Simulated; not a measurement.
# SiH2S2F2: a reaction over two bond lengths

The runs use an electronic-structure code; RKS PBE0-D4/def2-SVP.

## 1. Reference: SiH₂S₂F₂ by itself

The input, input.yaml:

```yaml
crystal:
  periodic: [false, false, false]
  atoms:
    - { symbol: Si, position_ang: [-0.511729, -0.286629, 0.624046] }
    - { symbol: S, position_ang: [1.005366, -0.382043, -1.389166] }
    - { symbol: S, position_ang: [-1.441991, 1.437332, 0.059993] }
    - { symbol: H, position_ang: [-0.19956, 0.91923, -1.125607] }
    - { symbol: F, position_ang: [-1.292431, -1.705337, 0.651459] }
    - { symbol: F, position_ang: [0.490942, -0.324947, 1.898988] }
    - { symbol: H, position_ang: [1.949402, 0.342394, -0.719813] }
basis:
  gaussian: { orbitals: def2-SVP }
hamiltonian:
  xc: pbe0
  dispersion: d4
output:
  forces: true
relax:
  f_tol: 0.02
  max_steps: 120
  constraints: [{ distance: [1, 3] }, { distance: [0, 1] }, { distance: [2, 3] }]
  escape_saddle: false
```

Run with:

```
> dft run input.yaml --threads 1 --pin off --max-ram 2560MiB --backend cpu --events-out ev --progress --plain --runs-dir out
```

What time and memory should one allow on 1 thread of Arm Neoverse V2, shared host?

About 28 s, with a peak of 0.2 GiB.
